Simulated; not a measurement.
# SrGe2Mo2: one candidate of a structure search, part 3 of 3

Where does this trial cell of SrGe2Mo2 go when cell and atoms are let free?

DFT PBE, scalar-relativistic, plane waves, PAW. The steps go on from the part before.

## 4. Spin check on a coarse mesh

Input file input.yaml:

```yaml
crystal:
  lattice:
    - [4.5608650395, 0.0, 0.0]
    - [-2.2804325198, 3.9498249875, 0.0]
    - [0.0, 0.0, 8.8804846154]
  atoms:
    - { symbol: Sr, position: [0.0, 0.0, 0.0] }
    - { symbol: Ge, position: [0.6666666667, 0.3333333333, 0.5] }
    - { symbol: Ge, position: [0.3333333333, 0.6666666667, 0.5] }
    - { symbol: Mo, position: [0.0, 0.0, 0.3817705078], spin: 1.0 }
    - { symbol: Mo, position: [0.0, 0.0, 0.6182294922], spin: 1.0 }
basis:
  ecutwfc: 420
kpoints:
  mp_grid: { grid: [6, 6, 2] }
hamiltonian:
  xc: pbe
scf:
  occupations: { method: gaussian, width: 0.1 }
  lower_state_search: "off"
output:
  forces: true
  stress: true
  eigenvalues: true
  populations: true
magnetization:
  spin_polarized: true
```

Started as:

```sh
$ dft run input.yaml --threads 1 --pin off --max-ram 2560MiB --backend cpu --events-out ev --progress --plain --runs-dir out
```

What it wrote, shortened:

```text
[...]
SCF converged after 19 iterations
Magnetization: 0.0001 μB (33.0000 up, 33.0000 down)
Absolute magnetization: 0.0001 μB (∫|ρ↑−ρ↓|, with the PAW one-centre terms)
Spin contamination: 0.0000 ħ² per cell (⟨S²⟩ above its minimum at these occupations)
[...]
       -0.000000      -0.025298      -0.000000
       -0.000000      -0.000000       0.075309
  P = ⅓ Tr σ = 0.0082 GPa (0.082 kbar)
--- Band table (eV; the first three rows and the last of 28) ---
[...]
--- Löwdin populations: 5 sites ---
  site symbol       q [e]    m [muB]
     0     Sr      9.4044     0.0000
     1     Ge     14.2874    -0.0000
     2     Ge     14.2874    -0.0000
     3     Mo     13.7989    -0.0000
     4     Mo     13.7989    -0.0000
  spilling = 0.006408 (of n_electrons = 66.000000)
```

Run time: 11 s. Hardware: 1 thread of Intel Xeon 6975P-C (Granite Rapids), shared host; peak memory 0.56 GiB.

Per atom:

| atom | Löwdin electrons |
| --- | --- |
| Sr1 | 9.40 |
| Ge2 | 14.29 |
| Ge3 | 14.29 |
| Mo4 | 13.80 |
| Mo5 | 13.80 |

The Löwdin counts miss 0.42 of the 66 electrons, which the atomic orbitals do not span, so they are no charges.

The same cell is solved with trial moments on Mo. The largest site moment that stays is 0.00 μB and the cell's total 0.00 μB. The workflow keeps spin only above 0.25 μB on a site, so the next run goes without spin.

## 5. Full relaxation

The end of the coarse run is made exact in the group found at a tolerance of 0.06 Å and reduced to its primitive cell.

Input file input.yaml:

```yaml
crystal:
  lattice:
    - [4.5608650395, 0.0, 0.0]
    - [-2.2804325198, 3.9498249875, 0.0]
    - [0.0, 0.0, 8.8804846154]
  atoms:
    - { symbol: Sr, position: [0.0, 0.0, 0.0] }
    - { symbol: Ge, position: [0.6666666667, 0.3333333333, 0.5] }
    - { symbol: Ge, position: [0.3333333333, 0.6666666667, 0.5] }
    - { symbol: Mo, position: [0.0, 0.0, 0.3817705078] }
    - { symbol: Mo, position: [0.0, 0.0, 0.6182294922] }
basis:
  ecutwfc: 420
kpoints:
  mp_grid: { grid: [12, 12, 4] }
hamiltonian:
  xc: pbe
scf:
  occupations: { method: gaussian, width: 0.1 }
output:
  forces: true
  stress: true
  eigenvalues: true
relax:
  adjacent_minimum: "off"
  f_tol: 0.01
  max_steps: 80
  cell: { stress_tol: 0.05 }
```

Started as:

```sh
$ dft run input.yaml --threads 1 --pin off --max-ram 2560MiB --backend cpu --events-out ev --progress --plain --runs-dir out
```

What it wrote:

```text
Warning: RAYON_NUM_THREADS=1 ignored (pool sized by the plan → 1); use --threads N
[... 10 set-up lines as earlier in the session ...]
Crystal: 5 atoms, lattice volume = 159.979 Å³
Basis set: ecut = 420 eV, 3119 PW (Γ), exchange–correlation on 64×64×120 points (8 copies of the dense FFT grid, shifted against one another)
Bands: 40, of which v1, the nominal top of the filled ones, is band 33 counted from 1 (32 counted from 0)
[... 1 set-up line as earlier in the session ...]
Space group: P6/mmm (ITA 191), of the structure as read, at distance tolerance 5.4e-5 Å
k-points: 57 of 576
[... 10 set-up lines as earlier in the session ...]
SCF iter   1: F=—  HF=-22041.518325 eV  |F-HF|=—  |Δ(HF+E_count)|=         —  Δρ=7.97e-3  dr2=1.32e-1  ethr=1.77e-3  ⟨swp⟩=8.1  Hψ=9936  notcnv=0
preconditioner: auto → LDOS  [metal: Δε(μ)=0.036 eV  Ē_g=4.693 eV  σ=0.100 eV  W_gap=0.20  n_scr=36 (ndim 8)  ℏωp=13.8 eV  f_vac=0.012  D(μ)=3.72/eV (n_scr^D=22)  β→1.0]
SCF iter   2: F=—  HF=-22041.509080 eV  |F-HF|=—  |Δ(HF+E_count)|=   9.24e-3  Δρ=2.20e-3  dr2=1.19e-2  ethr=1.99e-4  ⟨swp⟩=2.0  Hψ=4799  notcnv=0  defer=41
SCF iter   3: F=—  HF=-22041.508413 eV  |F-HF|=—  |Δ(HF+E_count)|=   6.67e-4  Δρ=6.96e-4  dr2=8.16e-4  ethr=1.81e-5  ⟨swp⟩=2.0  Hψ=4017  notcnv=0  defer=41
SCF iter   4: F=—  HF=-22041.508516 eV  |F-HF|=—  |Δ(HF+E_count)|=   1.03e-4  Δρ=4.37e-4  dr2=6.14e-4  ethr=1.24e-6  ⟨swp⟩=2.0  Hψ=3974  notcnv=0  defer=41
SCF iter   5: F=—  HF=-22041.508351 eV  |F-HF|=—  |Δ(HF+E_count)|=   1.65e-4  Δρ=5.75e-5  dr2=1.51e-5  ethr=9.30e-7  ⟨swp⟩=2.0  Hψ=3735  notcnv=0  defer=41
SCF iter   6: F=—  HF=-22041.508392 eV  |F-HF|=—  |Δ(HF+E_count)|=   4.01e-5  Δρ=2.66e-5  dr2=1.67e-6  ethr=2.29e-8  ⟨swp⟩=2.0  Hψ=3616  notcnv=0  defer=37
SCF iter   7: F=-22041.508391 eV  HF=-22041.508391 eV  |F-HF|=1.59e-8  |Δ(HF+E_count)|=   5.55e-7  Δρ=6.32e-6  dr2=5.34e-8  ethr=1.52e-10  ⟨swp⟩=9.0  Hψ=12053  notcnv=0
SCF 1 converged in 7 iterations: F = -22041.508391 eV  dr2 = 5.34e-8
relax step   1: F+E_penalty+E_count = -22041.50839093 eV  Δ(F+E_penalty+E_count) = +0.000e0 eV  max|allowed force component| = 1.482e-1 eV/Å  Δτ_max = 0.0000 Å  P = +0.141 GPa  Ω = 159.979 Å³  (7 SCF iters, dr2 threshold 1.00e-7 eV, accepted)
Crystal: 5 atoms, lattice volume = 161.035 Å³
Basis set: ecut = 420 eV, 3167 PW (Γ), exchange–correlation on 64×64×120 points (8 copies of the dense FFT grid, shifted against one another)
[... 2 set-up lines as earlier in the session ...]
iter 1 solved again at ethr=4.44e-6 eV; its pass at ethr=3.10e-3 eV (dr2=2.93e-3 eV) is discarded
SCF iter   1: F=—  HF=-22041.510405 eV  |F-HF|=—  |Δ(HF+E_count)|=         —  Δρ=7.09e-4  dr2=3.23e-3  ethr=4.44e-6  ⟨swp⟩=2.0  Hψ=10416  notcnv=0
preconditioner: auto → LDOS  [metal: Δε(μ)=0.001 eV  Ē_g=4.692 eV  σ=0.100 eV  W_gap=0.01  n_scr=36 (ndim 8)  ℏωp=13.7 eV  f_vac=0.036  D(μ)=3.21/eV (n_scr^D=22)  β→1.0]
SCF iter   2: F=—  HF=-22041.510061 eV  |F-HF|=—  |Δ(HF+E_count)|=   3.44e-4  Δρ=3.97e-4  dr2=4.51e-4  ethr=4.44e-6  ⟨swp⟩=2.0  Hψ=2797  notcnv=0
SCF iter   3: F=—  HF=-22041.510021 eV  |F-HF|=—  |Δ(HF+E_count)|=   4.06e-5  Δρ=8.37e-5  dr2=1.89e-5  ethr=6.84e-7  ⟨swp⟩=2.0  Hψ=4153  notcnv=0
SCF iter   4: F=-22041.510017 eV  HF=-22041.510017 eV  |F-HF|=1.33e-7  |Δ(HF+E_count)|=   3.99e-6  Δρ=1.55e-5  dr2=4.37e-7  ethr=7.58e-10  ⟨swp⟩=5.2  Hψ=11263  notcnv=0
SCF 2 converged in 4 iterations: F = -22041.510017 eV  dr2 = 4.37e-7
relax step   2: F+E_penalty+E_count = -22041.51001663 eV  Δ(F+E_penalty+E_count) = -1.626e-3 eV  max|allowed force component| = 2.967e-2 eV/Å  Δτ_max = 0.0037 Å  P = +0.006 GPa  Ω = 161.035 Å³  energy of the carried Pulay correction = -1.067e-4 eV  (4 SCF iters, dr2 threshold 5.00e-7 eV, accepted)
Crystal: 5 atoms, lattice volume = 161.149 Å³
iter 1 solved again at ethr=2.82e-8 eV; its pass at ethr=3.10e-3 eV (dr2=1.86e-5 eV) is discarded
SCF iter   1: F=—  HF=-22041.510050 eV  |F-HF|=—  |Δ(HF+E_count)|=         —  Δρ=1.09e-4  dr2=1.61e-5  ethr=2.82e-8  ⟨swp⟩=3.0  Hψ=11597  notcnv=0
preconditioner: auto → LDOS  [metal: Δε(μ)=0.052 eV  Ē_g=4.694 eV  σ=0.100 eV  W_gap=0.27  n_scr=36 (ndim 8)  ℏωp=13.7 eV  f_vac=0.038  D(μ)=3.13/eV (n_scr^D=22)  β→1.0]
SCF iter   2: F=—  HF=-22041.510090 eV  |F-HF|=—  |Δ(HF+E_count)|=   3.99e-5  Δρ=4.65e-5  dr2=5.27e-6  ethr=2.44e-8  ⟨swp⟩=2.0  Hψ=4098  notcnv=0
SCF iter   3: F=—  HF=-22041.510089 eV  |F-HF|=—  |Δ(HF+E_count)|=   1.01e-6  Δρ=1.84e-5  dr2=1.29e-6  ethr=7.98e-9  ⟨swp⟩=2.0  Hψ=4052  notcnv=0
SCF iter   4: F=—  HF=-22041.510089 eV  |F-HF|=—  |Δ(HF+E_count)|=   2.30e-7  Δρ=7.83e-6  dr2=1.32e-7  ethr=1.95e-9  ⟨swp⟩=2.0  Hψ=3738  notcnv=0
SCF iter   5: F=-22041.510089 eV  HF=-22041.510089 eV  |F-HF|=4.47e-9  |Δ(HF+E_count)|=   3.29e-8  Δρ=1.55e-6  dr2=7.01e-9  ethr=8.34e-11  ⟨swp⟩=4.6  Hψ=8149  notcnv=0
SCF 3 converged in 5 iterations: F = -22041.510089 eV  dr2 = 7.01e-9
relax step   3: F+E_penalty+E_count = -22041.51008882 eV  Δ(F+E_penalty+E_count) = -7.219e-5 eV  max|allowed force component| = 5.407e-3 eV/Å  Δτ_max = 0.0014 Å  P = +0.031 GPa  Ω = 161.149 Å³  energy of the carried Pulay correction = -1.182e-4 eV  (5 SCF iters, dr2 threshold 5.50e-8 eV, accepted)
Crystal: 5 atoms, lattice volume = 161.475 Å³
iter 1 solved again at ethr=7.42e-8 eV; its pass at ethr=3.10e-3 eV (dr2=4.89e-5 eV) is discarded
SCF iter   1: F=—  HF=-22041.510090 eV  |F-HF|=—  |Δ(HF+E_count)|=         —  Δρ=1.66e-4  dr2=4.76e-5  ethr=7.42e-8  ⟨swp⟩=3.0  Hψ=11596  notcnv=0
preconditioner: auto → LDOS  [metal: Δε(μ)=0.052 eV  Ē_g=4.692 eV  σ=0.100 eV  W_gap=0.27  n_scr=36 (ndim 8)  ℏωp=13.7 eV  f_vac=0.038  D(μ)=3.13/eV (n_scr^D=22)  β→1.0]
SCF iter   2: F=—  HF=-22041.510130 eV  |F-HF|=—  |Δ(HF+E_count)|=   4.06e-5  Δρ=8.47e-5  dr2=2.45e-5  ethr=7.21e-8  ⟨swp⟩=2.0  Hψ=4051  notcnv=0
SCF iter   3: F=—  HF=-22041.510123 eV  |F-HF|=—  |Δ(HF+E_count)|=   6.72e-6  Δρ=2.73e-5  dr2=2.79e-6  ethr=3.72e-8  ⟨swp⟩=2.0  Hψ=4046  notcnv=0
SCF iter   4: F=—  HF=-22041.510124 eV  |F-HF|=—  |Δ(HF+E_count)|=   6.68e-7  Δρ=6.81e-6  dr2=1.35e-7  ethr=4.23e-9  ⟨swp⟩=2.0  Hψ=3776  notcnv=0
SCF iter   5: F=-22041.510124 eV  HF=-22041.510124 eV  |F-HF|=3.02e-9  |Δ(HF+E_count)|=   5.93e-9  Δρ=1.34e-6  dr2=4.21e-9  ethr=2.80e-11  ⟨swp⟩=3.3  Hψ=9956  notcnv=0
SCF 4 converged in 5 iterations: F = -22041.510124 eV  dr2 = 4.21e-9
relax step   4: F+E_penalty+E_count = -22041.51012405 eV  Δ(F+E_penalty+E_count) = -3.523e-5 eV  max|allowed force component| = 1.964e-3 eV/Å  Δτ_max = 0.0019 Å  P = -0.006 GPa  Ω = 161.475 Å³  energy of the carried Pulay correction = -1.509e-4 eV  (5 SCF iters, dr2 threshold 1.85e-8 eV, accepted)
Initial wavefunctions: pseudopotential atomic-orbital guess (no wavefunctions were taken with the density)
iter 1 solved again at ethr=7.87e-6 eV; its pass at ethr=3.10e-3 eV (dr2=5.20e-3 eV) is discarded
SCF iter   1: F=—  HF=-22041.508933 eV  |F-HF|=—  |Δ(HF+E_count)|=         —  Δρ=2.23e-4  dr2=2.45e-6  ethr=7.87e-6  ⟨swp⟩=3.0  Hψ=15051  notcnv=0
eigensolver tolerance schedule: the retry pair's looser diagonalisation over-reported the residual by 2118.00 of it (diagonalisation noise at an unbounded share of the residual, at the tolerance the schedule requests for it); recorded, not acted on — ethr = c·dr2/N_el stays at c = 1.0e-1
SCF iter   2: F=—  HF=-22041.510275 eV  |F-HF|=—  |Δ(HF+E_count)|=   1.34e-3  Δρ=1.21e-5  dr2=1.60e-6  ethr=3.72e-9  ⟨swp⟩=3.4  Hψ=5608  notcnv=0
SCF iter   3: F=—  HF=-22041.510274 eV  |F-HF|=—  |Δ(HF+E_count)|=   5.49e-7  Δρ=6.49e-6  dr2=7.12e-8  ethr=2.43e-9  ⟨swp⟩=2.0  Hψ=3050  notcnv=0
SCF iter   4: F=—  HF=-22041.510275 eV  |F-HF|=—  |Δ(HF+E_count)|=   3.76e-7  Δρ=2.96e-6  dr2=2.89e-8  ethr=1.08e-10  ⟨swp⟩=2.0  Hψ=4059  notcnv=0
SCF iter   5: F=—  HF=-22041.510275 eV  |F-HF|=—  |Δ(HF+E_count)|=   4.44e-9  Δρ=1.04e-6  dr2=6.09e-9  ethr=4.38e-11  ⟨swp⟩=2.2  Hψ=3744  notcnv=0
SCF iter   6: F=—  HF=-22041.510275 eV  |F-HF|=—  |Δ(HF+E_count)|=  1.49e-10  Δρ=3.08e-7  dr2=2.29e-10  ethr=9.23e-12  ⟨swp⟩=2.0  Hψ=3641  notcnv=0
SCF iter   7: F=-22041.510275 eV  HF=-22041.510275 eV  |F-HF|=1.46e-11  |Δ(HF+E_count)|=  3.64e-11  Δρ=4.66e-8  dr2=3.90e-12  ethr=1.00e-12  ⟨swp⟩=5.5  Hψ=8643  notcnv=0
SCF 5 converged in 7 iterations: F = -22041.510275 eV  dr2 = 3.90e-12
relax step   5: F+E_penalty+E_count = -22041.51027460 eV  Δ(F+E_penalty+E_count) = -1.505e-4 eV  max|allowed force component| = 2.049e-3 eV/Å  Δτ_max = 0.0000 Å  P = -0.006 GPa  Ω = 161.475 Å³  stress off target by 6.49e-3 GPa  SCF on the basis re-selected at this cell (its energy is not comparable with the rows above)  (7 SCF iters)
basis re-selected at this cell: Δ(F+E_penalty+E_count) = -1.505e-4 eV, ΔP = -0.000 GPa vs the last step (what re-selecting the basis moved, of the pressure what is left beyond the Pulay correction that the steps carried, after the strain that the cell walked since its last selection, with what the two solves' SCF thresholds leave and, on support functions, any second-order correction that the steps lacked; it is no measure of the basis error at this ecutwfc). This SCF's stress stands 6.49e-3 GPa from its target on what of the cell is left free (relax.cell.stress_tol is 5.00e-2 GPa) and its largest allowed force component is 2.05e-3 eV/Å (relax.f_tol is 1.00e-2 eV/Å): within both
SCF converged after 7 iterations
Free energy (F): -22041.510275 eV
Harris-Foulkes:  -22041.510275 eV  (|F-HF|=1.46e-11)
Internal energy: -22041.494611 eV  (E = F + TS)
E sigma→0 (E₀):  -22041.502443 eV
Entropy (-TS):   -0.015664 eV (-3.133 meV/atom)
Fermi energy:    7.773104 eV
--- Per-component energies (eV) ---
  E_band       = -913.068069
  E_kinetic    = 1348.150903
  E_local      = -14221.428338  (includes V_loc(G=0)·N_el)
  E_nonlocal   = 1333.016167
  E_hartree    = 6161.965688
  E_xc         = -685.732466
  E_vxc        = -741.555760  (∫ρ·V_xc dr)
  E_paw        = -13138.362996  (= ΣΔE_a)
  E_vpaw       = -955.183242  (= ΣTr[D̂ρ^β])
  E_aug_tail   = 0.000741  (compensation charges beyond the density's cutoff)
  E_ewald      = -2839.104311
  E_smearing   = -0.015664  (= −TS)
  E_closure    = -0.000000  (closes the sum)
  Σ components = -22041.510275   (vs F -22041.510275, Δ=0.00e0)
--- Forces (eV/Å), atoms counted from 1 ---
  atom   1  Sr     0.00000000     0.00000000     0.00000000
  atom   2  Ge    -0.00000000    -0.00000000    -0.00000000
  atom   3  Ge     0.00000000     0.00000000     0.00000000
  atom   4  Mo     0.00000000     0.00000000     0.00204874
  atom   5  Mo    -0.00000000    -0.00000000    -0.00204874
  max |Σ_I F_I| component: 3.70e-17 eV/Å
--- Stress (GPa, compression-positive) ---
       -0.005440      -0.000000      -0.000000
       -0.000000      -0.005440       0.000000
       -0.000000       0.000000      -0.006489
  P = ⅓ Tr σ = -0.0058 GPa (-0.058 kbar)
--- Band table (eV; the first three rows and the last of 57) ---
  k-point 0: bands = ["-53.7365", "-52.9498", "-29.4838", "-29.2997", "-27.6401", "-27.6401", "-27.0893", "-27.0893", "-26.0491", "-16.7994", "-16.7994", "-16.7663", "-16.7490", "-16.7490", "-16.7275", "-16.7275", "-16.6809", "-16.6809", "-16.6487", "-11.2908", "-11.2288", "-11.2288", "-3.7317", "3.2042", "3.2042", "3.5821", "3.8012", "4.0393", "4.0393", "4.4304", "5.8697", "7.5028", "7.5028", "8.2714", "8.7746", "9.1902", "9.1902", "10.0122", "10.0122", "10.2474"]
  k-point 1: bands = ["-53.7365", "-52.9498", "-29.4817", "-29.3021", "-27.6401", "-27.6401", "-27.0893", "-27.0893", "-26.0488", "-16.7994", "-16.7994", "-16.7663", "-16.7490", "-16.7490", "-16.7275", "-16.7275", "-16.6809", "-16.6809", "-16.6487", "-11.2918", "-11.2288", "-11.2288", "-3.7309", "3.2044", "3.2044", "3.4940", "3.8013", "4.0355", "4.0355", "4.6786", "5.8705", "7.4972", "7.4972", "8.0051", "8.5201", "9.3169", "9.3169", "10.0347", "10.0347", "10.1038"]
  k-point 2: bands = ["-53.7365", "-52.9498", "-29.4795", "-29.3045", "-27.6401", "-27.6401", "-27.0893", "-27.0893", "-26.0485", "-16.7994", "-16.7994", "-16.7663", "-16.7490", "-16.7490", "-16.7275", "-16.7275", "-16.6809", "-16.6809", "-16.6487", "-11.2927", "-11.2288", "-11.2288", "-3.7302", "3.2046", "3.2046", "3.4274", "3.8014", "4.0317", "4.0317", "4.9716", "5.7999", "7.4917", "7.4917", "7.8183", "8.2358", "9.5272", "9.5272", "9.8758", "9.8758", "10.0578"]
  k-point 56: bands = ["-53.7363", "-52.9497", "-29.4785", "-29.3009", "-27.6449", "-27.6449", "-27.0922", "-27.0922", "-26.0483", "-16.8755", "-16.8030", "-16.8030", "-16.7578", "-16.7143", "-16.7143", "-16.6740", "-16.6697", "-16.6697", "-16.6498", "-11.2831", "-11.2760", "-11.2760", "-1.4926", "-1.4926", "2.3705", "4.4567", "4.4567", "5.0704", "5.8331", "5.8331", "6.6432", "6.6432", "7.4008", "8.2648", "8.2648", "8.6511", "9.3103", "9.3103", "9.5228", "9.5228"]
--- Relaxed structure (4 steps of the walk, 4 accepted, 1 SCFs on fresh bases) ---
  F+E_penalty+E_count = -22041.51027460 eV   max|allowed force component| = 2.049e-3 eV/Å   (the final SCF, on the basis selected at the relaxed cell)
  cell:  # Å, volume = 161.4745 Å³
    - [4.576231293056161, 2.896478520594039e-11, 1.618081751742684e-34]
    - [-2.2881156465531647, 3.963132553365463, -1.743240810823613e-34]
    - [4.988411364729154e-34, -2.1003837325175384e-34, 8.903432699535092]
  atoms:
    - { symbol: Sr, position: [4.998896192122776e-35, 3.575724570975191e-35, 1.0843608360333194e-35] }
    - { symbol: Ge, position: [0.6666666666666667, 0.3333333333333333, 0.5] }
    - { symbol: Ge, position: [0.33333333333333337, 0.6666666666666667, 0.5] }
    - { symbol: Mo, position: [1.1478560323891065e-34, 3.778890739735319e-35, 0.382554105915866] }
    - { symbol: Mo, position: [6.392863146410497e-35, 3.3725584021575196e-35, 0.6174458940841339] }
```

It took 49 s on 1 thread of Intel Xeon 6975P-C (Granite Rapids), shared host; peak memory 0.66 GiB.

Relaxation path:

```csv
step,E - E(step 1) (eV/cell),largest force component (eV/Å),pressure (GPa),volume (Å³)
1,0.0000,0.1482,0.14,159.98
2,-0.0016,0.0297,0.01,161.03
3,-0.0017,0.0054,0.03,161.15
4,-0.0017,0.0020,-0.01,161.47
5,-0.0019,0.0020,-0.01,161.47
```

Step 1 is the start. Step 5 repeats the geometry before it on a plane-wave basis chosen anew for that cell, so its energy need not be comparable with the rows above.

|  | before | after | change |
| --- | --- | --- | --- |
| a (Å) | 4.561 | 4.576 | +0.3 % |
| b (Å) | 4.561 | 4.576 | +0.3 % |
| c (Å) | 8.880 | 8.903 | +0.3 % |
| volume (Å³/atom) | 32.00 | 32.29 | +0.9 % |
| shortest distance (Å) | 2.100 | 2.091 | -0.4 % |
| space group (0.01 Å) | P6/mmm | P6/mmm | same |

The run keeps the 24 symmetry operations of the start, so it could not have lowered the symmetry.

## 6. The same system, input altered

Input file input.yaml:

```yaml
crystal:
  lattice:
    - [4.5762312931, 0.0, 0.0]
    - [-2.2881156466, 3.9631325534, 0.0]
    - [0.0, 0.0, 8.9034326995]
  atoms:
    - { symbol: Sr, position: [0.0, 0.0, 0.0] }
    - { symbol: Ge, position: [0.6666666667, 0.3333333333, 0.5] }
    - { symbol: Ge, position: [0.3333333333, 0.6666666667, 0.5] }
    - { symbol: Mo, position: [0.0, 0.0, 0.3825541059] }
    - { symbol: Mo, position: [0.0, 0.0, 0.6174458941] }
basis:
  ecutwfc: 30
kpoints:
  mp_grid: { grid: [12, 12, 4] }
hamiltonian:
  xc: pbe
scf:
  occupations: { method: gaussian, width: 0.1 }
  max_iter: 60
output:
  forces: true
  eigenvalues: true
  stress: true
```

Started as:

```sh
$ dft run input.yaml --threads 1 --pin off --max-ram 2560MiB --backend cpu --events-out ev --progress --plain --runs-dir out
```

What it wrote, shortened:

```text
Warning: basis.ecutwfc = 30 eV is below the records' recommended 420 eV, and the density's cutoff is lower with it unless basis.ecutrho_ratio is high enough to keep the records' density cutoff: compare with a run at a higher cutoff
Warning: RAYON_NUM_THREADS=1 ignored (pool sized by the plan → 1); use --threads N
[...]
[... 3 set-up lines as earlier in the session ...]
[...]
Fermi energy:    33.902916 eV
[...]
--- Forces (eV/Å), atoms counted from 1 ---
  atom   1  Sr     0.00000000    -0.00000000     0.00000000
  atom   2  Ge    -0.00000000    -0.00000000     0.00000000
  atom   3  Ge     0.00000000     0.00000000     0.00000000
  atom   4  Mo    -0.00000000     0.00000000  -603.93514327
  atom   5  Mo     0.00000000    -0.00000000   603.93514327
[...]
--- Stress (GPa, compression-positive) ---
     -943.638186      -0.000000       0.000000
       -0.000000    -943.638186       0.000000
        0.000000       0.000000   -2012.298051
  P = ⅓ Tr σ = -1299.8581 GPa (-12998.581 kbar)
--- Band table (eV; the first three rows and the last of 57) ---
[...]
```

Wall time 1.8 s (1 thread of Intel Xeon 6975P-C (Granite Rapids), shared host); peak memory 0.36 GiB.

## 7. Checking the result

The run converged and reported no error, with warnings (cutoff below recommended). It gives a pressure of -1300 GPa and a largest force of 603.9 eV/Å, far from the sound run.

In the input, basis.ecutwfc is 30. With so few plane waves the basis is incomplete by a wide margin. The potentials' recommended cutoff is 420 eV.

To undo it: set basis.ecutwfc to 420.

| run | ending | energy change | pressure (GPa) | gap (eV) | force (eV/Å) | cycles | time |
| --- | --- | --- | --- | --- | --- | --- | --- |
| step 5 | converged | 0 | 0.0 | 0.00 | 0.00 | - | 49 s |
| altered | converged | +838.40 eV/atom | -1299.9 | 0.00 | 603.94 | 12 | 1.8 s |

Changing the cutoff moves the energy by +838.40 eV/atom, and the pressure goes from 0.0 to -1299.9 GPa and the largest force goes from 0.00 to 603.94 eV/Å. The lower cutoff gives the higher energy: the smaller basis describes the state less well. The log warns that the cutoff is under what these potentials recommend, so the shift is basis error.

## 8. Summary of results

The summary covers parts 1 to 3. Changes of volume or cell count from the first structure of part 1.

| quantity | value |
| --- | --- |
| symmetry at the end (tolerance 0.05 Å) | space group P6/mmm (No. 191) |
| conventional cell | a = 4.576 Å, b = 4.576 Å, c = 8.903 Å, α = 90.00°, β = 90.00°, γ = 120.00° |
| volume | 32.29 Å³/atom |
| energy over the elements | +0.95 eV/atom |
| gap on the mesh | none (metal) |

In words: The space group P6/mmm (No. 191) is kept, and the volume per atom grows by 41.0 % from the first guess. With a positive formation energy it can't be a ground state. No finished test with a distortion of lower symmetry is shown, so the end may be a saddle point. Other magnetic orders were not searched.
